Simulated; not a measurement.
# Rb2NaPdF6: the cost of one run

Computed with an electronic-structure code (DFT PBE, scalar-relativistic, plane waves, PAW, unless a step's input says otherwise).

2 further runs of the same task are left out: 2 set aside as unsound or not needed.

**1. The structure to begin with**

Symmetry: I4/mmm, No. 139, tetragonal system. The conventional cell has a = 6.099 Å, b = 6.099 Å, c = 9.001 Å, α = 90.00°, β = 90.00°, γ = 90.00°. Rb (site symmetry -4m2) has 12 F at 3.05 to 3.12 Å as nearest neighbours. Na (site symmetry 4/mmm) is surrounded by 6 F at 2.28 to 2.32 Å. Pd (site symmetry 4/mmm) has 6 F at 2.00 to 2.22 Å as nearest neighbours. Around F (site symmetry m2m) lie 1 Pd at 2.00 Å and 1 Na at 2.32 Å. F (site symmetry 4mm) has 1 Pd at 2.22 Å and 1 Na at 2.28 Å and 4 Rb at 3.05 Å as nearest neighbours.

As a file:

```cif
data_structure
_symmetry_space_group_name_H-M 'I4/mmm'
_symmetry_Int_Tables_number 139
_cell_length_a 6.0988
_cell_length_b 6.0988
_cell_length_c 9.0008
_cell_angle_alpha 90.000
_cell_angle_beta 90.000
_cell_angle_gamma 90.000
_cell_volume 334.79
loop_
_atom_site_label
_atom_site_type_symbol
_atom_site_symmetry_multiplicity
_atom_site_Wyckoff_symbol
_atom_site_fract_x
_atom_site_fract_y
_atom_site_fract_z
_atom_site_occupancy
Rb1 Rb 4 d 0.00000 0.50000 0.25000 1
Na1 Na 2 b 0.50000 0.50000 0.00000 1
Pd1 Pd 2 a 0.00000 0.00000 0.00000 1
F1 F 8 h 0.23153 0.23153 0.00000 1
F2 F 4 e 0.00000 0.00000 0.24615 1
```

This is candidate A: structure listed in a database for this formula (I4/mmm, No. 139).

(A quick probe on a coarse mesh, which set the mesh and smearing, is not shown.)

**3. Relaxing cell and atoms (candidate A)**

input.yaml

```yaml
crystal:
  lattice:
    - [-3.049413, 3.049413, 4.500412]
    - [3.049413, -3.049413, 4.500412]
    - [3.049413, 3.049413, -4.500412]
  atoms:
    - { symbol: Rb, position: [0.75, 0.25, 0.5] }
    - { symbol: Rb, position: [0.25, 0.75, 0.5] }
    - { symbol: Na, position: [0.5, 0.5, 0.0] }
    - { symbol: Pd, position: [0.0, 0.0, 0.0], spin: 0.62 }
    - { symbol: F, position: [0.231526, 0.231526, 0.463052] }
    - { symbol: F, position: [0.768474, 0.768474, 0.536948] }
    - { symbol: F, position: [0.231526, 0.768474, 0.0] }
    - { symbol: F, position: [0.768474, 0.231526, 0.0] }
    - { symbol: F, position: [0.246149, 0.246149, 0.0], spin: 0.15 }
    - { symbol: F, position: [0.753851, 0.753851, 0.0], spin: 0.15 }
basis:
  ecutwfc: 420
kpoints:
  mp_grid: { grid: [8, 8, 8] }
hamiltonian:
  xc: pbe
scf:
  occupations: { method: gaussian, width: 0.02 }
output:
  forces: true
  stress: true
  eigenvalues: true
  populations: true
  write_density: true
  write_potential: true
  elf: true
  volumetric_format: npy
magnetization:
  spin_polarized: true
relax:
  adjacent_minimum: "off"
  f_tol: 0.01
  max_steps: 80
  cell: { stress_tol: 0.05 }
```

Run with:

```sh
$ dft run input.yaml --threads 1 --pin off --max-ram 2560MiB --backend cpu --events-out ev --progress --plain --runs-dir out
```

**Question.** How long does this run take on 1 thread of Intel Xeon Platinum 8488C (Sapphire Rapids), shared host, and how much memory does it need?

About 3.1 min, with a peak of 1 GiB.
